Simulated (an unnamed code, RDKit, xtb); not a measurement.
# C5H11ClSi: ranking a sample of isomers

Which of a sample of isomers of C5H11ClSi is the most stable in the gas at 298.15 K, and what are its properties? The sample is small against all isomers, and the most stable one of this formula need not be in it.

The funnel: GFN2-xTB relaxations, single points with a density functional, relaxations at PBE-D3(BJ)/def2-SVP, harmonic vibrations (at GFN2-xTB), and a last energy at a higher level. All values are calculated.

### Step 1. Candidates

Isomers were taken from a list of plausible structures; this is a sample, not all of them. That gives 14 candidates.

| label | SMILES | spin |
| --- | --- | --- |
| c052 | C=C(C)[C@H](C)[SiH2]Cl | singlet |
| c139 | ClC[SiH]1CCCC1 | singlet |
| c212 | C[C@H]1C[C@@]([SiH3])(Cl)C1 | singlet |
| c385 | ClC[C@@H]1CC[SiH2]C1 | singlet |
| c397 | CC(C)[SiH2]/C=C\Cl | singlet |
| c518 | C[C@@H]1CC[Si@@H]1CCl | singlet |
| c571 | [SiH3][C@@H]1CCC[C@@H]1Cl | singlet |
| c618 | [SiH3][C@@H]1CC[C@@H](Cl)C1 | singlet |
| c758 | CC(C)[SiH2]/C=C/Cl | singlet |
| c793 | C[Si@H]1C[C@@H](CCl)C1 | singlet |
| c831 | C[SiH2]C/C=C(\C)Cl | singlet |
| c872 | C[Si@H](CCl)C1CC1 | singlet |
| c897 | CC[C@@H]1C[Si@H]1CCl | singlet |
| c958 | [SiH3]CCC1(Cl)CC1 | singlet |

Candidates are built by distance geometry, with a force field where one applies, in up to four conformers (letters a to d).

### Step 2. Search with GFN2-xTB

All 44 starts are relaxed the same way. One of them, c139b (taken from a list of plausible isomers, embedded by distance geometry and MMFF94), in full:

start.xyz reads:

```xyz
18
c139b
C      1.104211     0.086887    -2.236862
C     -1.734216    -0.776040    -1.354275
C     -1.672463    -1.911688    -0.343911
C     -1.074712    -1.429978     0.985048
C      0.200628    -0.592886     0.626654
Cl     0.583502     0.753426    -3.809694
Si    -0.223710     0.364911    -1.014450
H      2.042331     0.617285    -1.938752
H      1.396200    -0.931635    -2.360468
H     -0.607634     1.708986    -0.716519
H     -2.675532    -0.149283    -1.169187
H     -1.821212    -1.103206    -2.412352
H     -2.616859    -2.409353    -0.223070
H     -0.974810    -2.700792    -0.761963
H     -0.885518    -2.238841     1.659920
H     -1.807024    -0.771299     1.413333
H      1.054304    -1.261135     0.490881
H      0.437971     0.138591     1.460910
```

Command:

```bash
$ xtb start.xyz --gfn 2 --opt
```

The program printed, shortened:

```text
* xtb version 6.7.1
[...]
          :  # basis functions                  51          :
[...]
          :  # electrons                        42          :
[...]
          :  Hamiltonian                  GFN2-xTB          :
[...]
          :  net charge                          0          :
          :  unpaired electrons                  0          :
[...]
   *** convergence criteria satisfied after 14 iterations ***
[...]
   *** GEOMETRY OPTIMIZATION CONVERGED AFTER 9 ITERATIONS ***
[...]
   *** convergence criteria satisfied after 3 iterations ***
[...]
         ::                     SUMMARY                     ::
         :::::::::::::::::::::::::::::::::::::::::::::::::::::
         :: total energy             -22.581738096721 Eh    ::
         :: gradient norm              0.000754077731 Eh/a0 ::
         :: HOMO-LUMO gap              5.543199318637 eV    ::
         ::.................................................::
         :: SCC energy               -22.837428199236 Eh    ::
         :: -> isotropic ES            0.024571546842 Eh    ::
         :: -> anisotropic ES          0.002705373384 Eh    ::
         :: -> anisotropic XC          0.008578062136 Eh    ::
         :: -> dispersion             -0.013380768921 Eh    ::
         :: repulsion energy           0.255690102515 Eh    ::
         :: add. restraining           0.000000000000 Eh    ::
         :: total charge               0.000000000000 e     ::
         :::::::::::::::::::::::::::::::::::::::::::::::::::::
[...]
        21        2.0000           -0.3913449             -10.6490 (HOMO)
        22                         -0.1876361              -5.1058 (LUMO)
[...]
     #   Z          covCN         q      C6AA      α(0)
     1   6          3.610    -0.080    22.584     6.863
     2   6          3.703    -0.156    23.698     6.960
     3   6          3.865    -0.062    21.649     6.617
     4   6          3.870    -0.061    21.634     6.614
     5   6          3.704    -0.164    23.857     6.983
     6  17          0.992    -0.232   106.518    15.790
     7  14          3.769     0.492    97.119    18.859
     8   1          0.925     0.043     2.405     2.425
     9   1          0.925     0.055     2.262     2.352
    10   1          0.917    -0.057     4.281     3.236
    11   1          0.925     0.029     2.606     2.524
    12   1          0.925     0.037     2.485     2.465
    13   1          0.924     0.027     2.624     2.533
    14   1          0.924     0.027     2.635     2.538
[...]
     #   Z sym  total        # sym  WBO       # sym  WBO       # sym  WBO
 ---------------------------------------------------------------------------
     1   6      3.890 --     8      0.994     9      0.988     6      0.960
                             7      0.834
     2   6      3.987 --     3      1.018    11      0.982    12      0.980
                             7      0.892
     3   6      3.997 --     2      1.018     4      1.017    14      0.982
                            13      0.977
     4   6      3.997 --     5      1.023     3      1.017    16      0.985
                            15      0.976
     5   6      3.985 --     4      1.023    18      0.986    17      0.979
                             7      0.878
     6  17      0.991 --     1      0.960
     7  14      3.517 --     2      0.892    10      0.879     5      0.878
                             1      0.834
[...]
molecular dipole:
                 x           y           z       tot (Debye)
 q only:        0.012      -0.098       0.868
   full:        0.084      -0.395       0.838       2.363
molecular quadrupole (traceless):
[...]
          | TOTAL ENERGY              -22.581738096721 Eh   |
          | GRADIENT NORM               0.000754077731 Eh/α |
          | HOMO-LUMO GAP               5.543199318637 eV   |
           -------------------------------------------------
[...]
```

### Step 3. The minima found

44 of the 44 relaxations converged; 1 ended on a minimum already found. 43 distinct structures remain, the lowest 22 here:

| label | start | SMILES after | spin | energy (kcal/mol) |
| --- | --- | --- | --- | --- |
| c052a | drawn | C=C(C)[C@H](C)[SiH2]Cl | singlet | 0.0 |
| c052d | drawn | C=C(C)[C@H](C)[SiH2]Cl | singlet | 0.0 |
| c052b | drawn | C=C(C)[C@H](C)[SiH2]Cl | singlet | 0.3 |
| c052c | drawn | C=C(C)[C@H](C)[SiH2]Cl | singlet | 0.4 |
| c571a | drawn | [SiH3][C@@H]1CCC[C@@H]1Cl | singlet | 3.1 |
| c571b | drawn | [SiH3][C@@H]1CCC[C@@H]1Cl | singlet | 3.4 |
| c618a | drawn | [SiH3][C@@H]1CC[C@@H](Cl)C1 | singlet | 4.4 |
| c618b | drawn | [SiH3][C@@H]1CC[C@@H](Cl)C1 | singlet | 5.3 |
| c385b | drawn | ClC[C@@H]1CC[SiH2]C1 | singlet | 11.9 |
| c385c | drawn | ClC[C@@H]1CC[SiH2]C1 | singlet | 12.2 |
| c385d | drawn | ClC[C@@H]1CC[SiH2]C1 | singlet | 12.2 |
| c385a | drawn | ClC[C@@H]1CC[SiH2]C1 | singlet | 12.3 |
| c212b | drawn | C[C@H]1C[C@@]([SiH3])(Cl)C1 | singlet | 15.8 |
| c139b | drawn | ClC[SiH]1CCCC1 | singlet | 21.1 |
| c139a | drawn | ClC[SiH]1CCCC1 | singlet | 21.3 |
| c958a | drawn | [SiH3]CCC1(Cl)CC1 | singlet | 25.7 |
| c958b | drawn | [SiH3]CCC1(Cl)CC1 | singlet | 25.8 |
| c958c | drawn | [SiH3]CCC1(Cl)CC1 | singlet | 26.0 |
| c958d | drawn | [SiH3]CCC1(Cl)CC1 | singlet | 27.3 |
| c831a | drawn | C[SiH2]C/C=C(\C)Cl | singlet | 28.8 |
| c831b | drawn | C[SiH2]C/C=C(\C)Cl | singlet | 29.1 |
| c831c | drawn | C[SiH2]C/C=C(\C)Cl | singlet | 29.2 |

### Step 4. Single points on the low minima

A choice of the minima (the low ones first, few conformers of a pattern, up to a cap) and the lowest that fell apart get a single point at r2SCAN-D4/def2-SVP on the tight-binding geometry, and one at HF/STO-3G for comparison. The lowest singlets are also tried as triplets at the same geometry (label ending in t). Within 30 kcal/mol but not screened, among others: c052b, c052c, c385d, c385a, c958c, c958d, c831c. The first, c052a:

input.yaml reads:

```yaml
crystal:
  periodic: [false, false, false]
  atoms:
    - {symbol: C, position_ang: [-1.021211, -2.048836, -1.062945]}
    - {symbol: C, position_ang: [-0.323311, -1.097802, -0.460263]}
    - {symbol: C, position_ang: [0.523798, -0.134552, -1.234394]}
    - {symbol: C, position_ang: [-0.321050, -0.960196, 1.038456]}
    - {symbol: C, position_ang: [-0.567726, 0.478135, 1.498386]}
    - {symbol: Cl, position_ang: [1.663345, -3.470167, 1.003497]}
    - {symbol: Si, position_ang: [1.294379, -1.657530, 1.799153]}
    - {symbol: H, position_ang: [-1.010502, -2.172925, -2.132669]}
    - {symbol: H, position_ang: [-1.630055, -2.746333, -0.512273]}
    - {symbol: H, position_ang: [0.132064, 0.878192, -1.146354]}
    - {symbol: H, position_ang: [1.545174, -0.134362, -0.854631]}
    - {symbol: H, position_ang: [0.542605, -0.403272, -2.287716]}
    - {symbol: H, position_ang: [-1.147700, -1.571698, 1.419144]}
    - {symbol: H, position_ang: [-1.476376, 0.871086, 1.044851]}
    - {symbol: H, position_ang: [0.260922, 1.129317, 1.233621]}
    - {symbol: H, position_ang: [-0.686128, 0.509663, 2.579169]}
    - {symbol: H, position_ang: [2.436675, -0.790202, 1.513846]}
    - {symbol: H, position_ang: [1.129759, -1.800674, 3.244548]}
basis:
  gaussian:
    orbitals: def2-SVP
scf:
  lower_state_search: "off"
hamiltonian:
  xc: {name: r2SCAN}
  dispersion: d4
```

Command:

```bash
$ dft run input.yaml --threads 4 --pin off --max-ram 7830MiB --events-out events.jsonl --progress --plain --runs-dir runs
```

The program printed, shortened:

```text
Warning: RAYON_NUM_THREADS=4 ignored (pool sized by the plan → 4); use --threads N
Functional definition: r2SCAN
  name "r2SCAN"
[...]
1819 factors; their error is unknown
[...]
mean field -25750.51828410 eV, -946.3140926124 hartree, gradient 7.2e-6 eV, S^2 0.000000; 0 other end points of the search recorded, 0 dependent functions left out
reference -25750.51829583 eV, -946.3140930436 hartree; 36, 36 occupied and 125, 125 virtual orbitals, 1819 factors
Total energy: -25750.65629342 eV, -946.3191643614 hartree
Checks for a lower state left out: stability, starts, cluster_reference, orbital_swaps, neighbouring_geometries, increment
```

Run time: 3 s. Hardware: 4 threads of Arm Neoverse V1, shared host; peak memory 0.23 GiB.

Relative energies in kcal/mol, each column from its lowest structure that stays in one piece:

| label | SMILES | spin | GFN2-xTB | HF/STO-3G | r2SCAN-D4/def2-SVP |
| --- | --- | --- | --- | --- | --- |
| c052d | C=C(C)[C@H](C)[SiH2]Cl | singlet | 0.0 | 21.8 | 0.0 |
| c052a | C=C(C)[C@H](C)[SiH2]Cl | singlet | 0.0 | 22.0 | 0.4 |
| c139a | ClC[SiH]1CCCC1 | singlet | 21.3 | 0.0 | 8.0 |
| c139b | ClC[SiH]1CCCC1 | singlet | 21.1 | 0.1 | 9.5 |
| c385c | ClC[C@@H]1CC[SiH2]C1 | singlet | 12.2 | 8.1 | 11.8 |
| c385b | ClC[C@@H]1CC[SiH2]C1 | singlet | 11.9 | 7.7 | 12.2 |
| c618a | [SiH3][C@@H]1CC[C@@H](Cl)C1 | singlet | 4.4 | 14.2 | 19.1 |
| c571a | [SiH3][C@@H]1CCC[C@@H]1Cl | singlet | 3.1 | 15.4 | 19.3 |
| c618b | [SiH3][C@@H]1CC[C@@H](Cl)C1 | singlet | 5.3 | 15.3 | 20.1 |
| c571b | [SiH3][C@@H]1CCC[C@@H]1Cl | singlet | 3.4 | 17.3 | 21.0 |
| c831a | C[SiH2]C/C=C(\C)Cl | singlet | 28.8 | 44.4 | 22.8 |
| c831b | C[SiH2]C/C=C(\C)Cl | singlet | 29.1 | 44.4 | 23.2 |
| c212b | C[C@H]1C[C@@]([SiH3])(Cl)C1 | singlet | 15.8 | 35.1 | 36.8 |
| c958b | [SiH3]CCC1(Cl)CC1 | singlet | 25.8 | 55.2 | 38.7 |
| c958a | [SiH3]CCC1(Cl)CC1 | singlet | 25.7 | 53.6 | 39.0 |
| c052dt | C=C(C)[C@H](C)[SiH2]Cl | triplet | – | – | 93.6 |
| c139at | ClC[SiH]1CCCC1 | triplet | – | – | 150.9 |

Measured from c052d, GFN2-xTB misplaces c212b by 21 kcal/mol against r2SCAN-D4/def2-SVP, so minima dropped on its energies alone could hide the lowest isomer.

### Step 5. Third filter: density-functional geometries

5 candidates are relaxed at PBE-D3(BJ)/def2-SVP (chosen among the lowest in one piece, one conformer a pattern). The first, c052d:

input.yaml reads:

```yaml
crystal:
  periodic: [false, false, false]
  atoms:
    - symbol: C
      position_ang: [0.762712, 0.297644, 0.264322]
    - symbol: C
      position_ang: [-0.080501, 0.084751, -0.734557]
    - symbol: C
      position_ang: [-0.004853, 0.864065, -2.012123]
    - symbol: C
      position_ang: [-1.167093, -0.960321, -0.684326]
    - symbol: C
      position_ang: [-1.937216, -0.952134, 0.637058]
    - symbol: Cl
      position_ang: [0.431259, -2.698030, -2.858944]
    - symbol: Si
      position_ang: [-0.420693, -2.688616, -1.029857]
    - symbol: H
      position_ang: [1.528844, 1.051688, 0.204089]
    - symbol: H
      position_ang: [0.721718, -0.259200, 1.184398]
    - symbol: H
      position_ang: [0.855231, 1.527849, -2.016899]
    - symbol: H
      position_ang: [0.069357, 0.186971, -2.861658]
    - symbol: H
      position_ang: [-0.906834, 1.462484, -2.141072]
    - symbol: H
      position_ang: [-1.884117, -0.727298, -1.479695]
    - symbol: H
      position_ang: [-1.308796, -1.262065, 1.467132]
    - symbol: H
      position_ang: [-2.310951, 0.048124, 0.849657]
    - symbol: H
      position_ang: [-2.783961, -1.632914, 0.585430]
    - symbol: H
      position_ang: [0.616317, -3.000707, -0.050825]
    - symbol: H
      position_ang: [-1.474515, -3.703400, -1.029061]
basis:
  gaussian:
    orbitals: def2-SVP
total_charge: 0
hamiltonian:
  xc: pbe
  dispersion: d3bj
scf:
  lower_state_search: "off"
relax:
  f_tol: 0.006
```

Command:

```bash
$ dft run input.yaml --threads 4 --pin off --max-ram 7830MiB --events-out events.jsonl --progress --plain --runs-dir runs
```

The program printed:

```text
Warning: RAYON_NUM_THREADS=4 ignored (pool sized by the plan → 4); use --threads N
The last accepted step is kept in runs//last_step.txt (removed where the run ends without a failure and the disk answers)
Functional definition: PBE
  name "PBE"
  parameter kappa = 0.804
  parameter beta = 0.06672455060314922
  exchange = pbe_x(kappa = kappa, mu = beta*pi^2/3)
  correlation = pbe_c(beta = beta)
these checks for a lower state are left out or cut short: stability, starts, cluster_reference, orbital_swaps, neighbouring_geometries, increment
1819 factors; their error is unknown
mean field evaluation 1: about -25723.1123 eV, gradient 7.6e1 eV
mean field evaluation 2: about -25698.6644 eV, gradient 1.2e2 eV
mean field evaluation 4: about -25738.0702 eV, gradient 1.3e1 eV
mean field evaluation 8: about -25738.5085 eV, gradient 2.2e-1 eV
mean field evaluation 16: about -25738.4045 eV, gradient 6.3e-4 eV
mean field -25738.40450436 eV, -945.8689194181 hartree, gradient 3.5e-6 eV, S^2 0.000000; 0 other end points of the search recorded, 0 dependent functions left out
the calculation of the forces begins
reference -25738.40454392 eV, -945.8689208717 hartree; 36, 36 occupied and 125, 125 virtual orbitals, 1819 factors
relax step   1: F+E_penalty+E_count = -25738.92838776 eV  Δ(F+E_penalty+E_count) = +0.000e0 eV  max|allowed force component| = 1.380e0 eV/Å  Δτ_max = 0.0000 Å  (20 SCF iters, accepted)
these checks for a lower state are left out or cut short: stability, starts, cluster_reference, orbital_swaps, neighbouring_geometries, increment
1819 factors; their error is unknown
mean field -25738.60977599 eV, -945.8764630112 hartree, gradient 2.6e-6 eV, S^2 0.000000; 0 other end points of the search recorded, 0 dependent functions left out
the calculation of the forces begins
reference -25738.60981598 eV, -945.8764644810 hartree; 36, 36 occupied and 125, 125 virtual orbitals, 1819 factors
relax step   2: F+E_penalty+E_count = -25739.12662396 eV  Δ(F+E_penalty+E_count) = -1.982e-1 eV  max|allowed force component| = 2.752e-1 eV/Å  Δτ_max = 0.0916 Å  (21 SCF iters, accepted)
these checks for a lower state are left out or cut short: stability, starts, cluster_reference, orbital_swaps, neighbouring_geometries, increment
1819 factors; their error is unknown
mean field evaluation 32: about -25738.7160 eV, gradient 2.3e0 eV
mean field -25738.62500461 eV, -945.8770226527 hartree, gradient 2.7e-6 eV, S^2 0.000000; 0 other end points of the search recorded, 0 dependent functions left out
the calculation of the forces begins
reference -25738.62504462 eV, -945.8770241233 hartree; 36, 36 occupied and 125, 125 virtual orbitals, 1819 factors
relax step   3: F+E_penalty+E_count = -25739.14172696 eV  Δ(F+E_penalty+E_count) = -1.510e-2 eV  max|allowed force component| = 1.225e-1 eV/Å  Δτ_max = 0.0458 Å  (21 SCF iters, accepted)
[... from here on, the SCF cycles and remarks between the steps are left out ...]
relax step   4: F+E_penalty+E_count = -25739.14421720 eV  Δ(F+E_penalty+E_count) = -2.490e-3 eV  max|allowed force component| = 4.698e-2 eV/Å  Δτ_max = 0.0280 Å  (20 SCF iters, accepted)
relax step   5: F+E_penalty+E_count = -25739.14621651 eV  Δ(F+E_penalty+E_count) = -1.999e-3 eV  max|allowed force component| = 5.989e-2 eV/Å  Δτ_max = 0.0477 Å  (20 SCF iters, accepted)
relax step   6: F+E_penalty+E_count = -25739.14799078 eV  Δ(F+E_penalty+E_count) = -1.774e-3 eV  max|allowed force component| = 7.784e-2 eV/Å  Δτ_max = 0.0567 Å  (20 SCF iters, accepted)
relax step   7: F+E_penalty+E_count = -25739.14919750 eV  Δ(F+E_penalty+E_count) = -1.207e-3 eV  max|allowed force component| = 5.656e-2 eV/Å  Δτ_max = 0.0697 Å  (19 SCF iters, accepted)
relax step   8: F+E_penalty+E_count = -25739.14949228 eV  Δ(F+E_penalty+E_count) = -2.948e-4 eV  max|allowed force component| = 2.001e-2 eV/Å  Δτ_max = 0.0210 Å  (21 SCF iters, accepted)
relax step   9: F+E_penalty+E_count = -25739.14962502 eV  Δ(F+E_penalty+E_count) = -1.327e-4 eV  max|allowed force component| = 1.161e-2 eV/Å  Δτ_max = 0.0118 Å  (22 SCF iters, accepted)
relax step  10: F+E_penalty+E_count = -25739.14966278 eV  Δ(F+E_penalty+E_count) = -3.776e-5 eV  max|allowed force component| = 8.172e-3 eV/Å  Δτ_max = 0.0050 Å  (13 SCF iters, accepted)
relax step  11: F+E_penalty+E_count = -25739.14969442 eV  Δ(F+E_penalty+E_count) = -3.164e-5 eV  max|allowed force component| = 6.111e-3 eV/Å  Δτ_max = 0.0085 Å  (13 SCF iters, accepted)
relax step  12: F+E_penalty+E_count = -25739.14971970 eV  Δ(F+E_penalty+E_count) = -2.529e-5 eV  max|allowed force component| = 9.802e-3 eV/Å  Δτ_max = 0.0144 Å  (22 SCF iters, accepted)
these checks for a lower state are left out or cut short: stability, starts, cluster_reference, orbital_swaps, neighbouring_geometries, increment
1819 factors; their error is unknown
mean field -25738.63380404 eV, -945.8773460257 hartree, gradient 2.2e-6 eV, S^2 0.000000; 0 other end points of the search recorded, 0 dependent functions left out
the calculation of the forces begins
reference -25738.63384387 eV, -945.8773474895 hartree; 36, 36 occupied and 125, 125 virtual orbitals, 1819 factors
relax step  13: F+E_penalty+E_count = -25739.14973087 eV  Δ(F+E_penalty+E_count) = -1.117e-5 eV  max|allowed force component| = 5.951e-3 eV/Å  Δτ_max = 0.0073 Å  (13 SCF iters, accepted)
Total energy: -25739.14977070 eV, -945.8963074509 hartree
Atom 0 at     0.679507     0.455187     0.333116 Å, force    -0.003166    -0.000246    -0.002712 eV/Å
Atom 1 at    -0.090128     0.138524    -0.731665 Å, force     0.005951    -0.000188     0.002271 eV/Å
Atom 2 at     0.095575     0.802078    -2.072309 Å, force    -0.000813     0.001149     0.001575 eV/Å
Atom 3 at    -1.186756    -0.908858    -0.662134 Å, force    -0.003932     0.002251    -0.001214 eV/Å
Atom 4 at    -1.874587    -1.049903     0.708002 Å, force    -0.001743    -0.001164    -0.001037 eV/Å
Atom 5 at     0.371790    -2.692600    -3.006249 Å, force    -0.000007    -0.001242    -0.003413 eV/Å
Atom 6 at    -0.506429    -2.632768    -1.106729 Å, force     0.002454    -0.000420     0.003316 eV/Å
Atom 7 at     1.477846     1.208244     0.246620 Å, force    -0.000173    -0.000617    -0.001286 eV/Å
Atom 8 at     0.547738    -0.018326     1.317629 Å, force    -0.000072    -0.000040     0.000735 eV/Å
Atom 9 at     0.941640     1.515524    -2.064689 Å, force    -0.000490    -0.000145     0.000416 eV/Å
Atom 10 at     0.278207     0.048391    -2.866630 Å, force     0.000035    -0.000163     0.000067 eV/Å
Atom 11 at    -0.824112     1.353932    -2.365769 Å, force    -0.000006    -0.000204    -0.000682 eV/Å
Atom 12 at    -1.954036    -0.671123    -1.432260 Å, force     0.000692     0.000370     0.000554 eV/Å
Atom 13 at    -1.187155    -1.442903     1.485544 Å, force     0.000633    -0.000797     0.001058 eV/Å
Atom 14 at    -2.236199    -0.063268     1.063704 Å, force     0.000749     0.000777     0.000695 eV/Å
Atom 15 at    -2.742675    -1.737753     0.657913 Å, force     0.000306     0.000714    -0.000114 eV/Å
Atom 16 at     0.538184    -3.024130    -0.101982 Å, force    -0.001503     0.000240     0.000383 eV/Å
Atom 17 at    -1.622498    -3.641356    -1.109043 Å, force     0.001084    -0.000275    -0.000612 eV/Å
Dipole moment:    -0.234894     0.119042     0.203552 e Å
Checks for a lower state left out: stability, starts, cluster_reference, orbital_swaps, neighbouring_geometries, increment
```

Run time: 23 s. Hardware: 4 threads of Arm Neoverse V1, shared host; peak memory 0.23 GiB.

Energy change by step (eV): 0.0000, -0.1982, -0.2133, -0.2158, -0.2178, -0.2196, -0.2208, -0.2211, -0.2212, -0.2213, -0.2213, -0.2213, -0.2213.

After the run. Some bond lengths: C1–C2 1.351 Å, C2–C3 1.507 Å, C2–C4 1.518 Å, C4–C5 1.540 Å, C4–Si7 1.906 Å, Cl6–Si7 2.094 Å, C1–H8 1.101 Å, C1–H9 1.100 Å, C3–H10 1.107 Å, C3–H11 1.110 Å, C3–H12 1.112 Å, C4–H13 1.113 Å, C5–H14 1.110 Å, C5–H15 1.109 Å, C5–H16 1.109 Å, Si7–H17 1.501 Å. Some angles: C1–C2–C3 121.8°, C1–C2–C4 122.5°, C3–C2–C4 115.7°, C2–C4–C5 115.3°, C2–C4–Si7 110.8°, C5–C4–Si7 106.5°, C4–Si7–Cl6 112.8°, C2–C1–H8 120.8°, C2–C1–H9 122.4°, C2–C3–H10 111.8°.

(Part 1 of 2 ends here.)
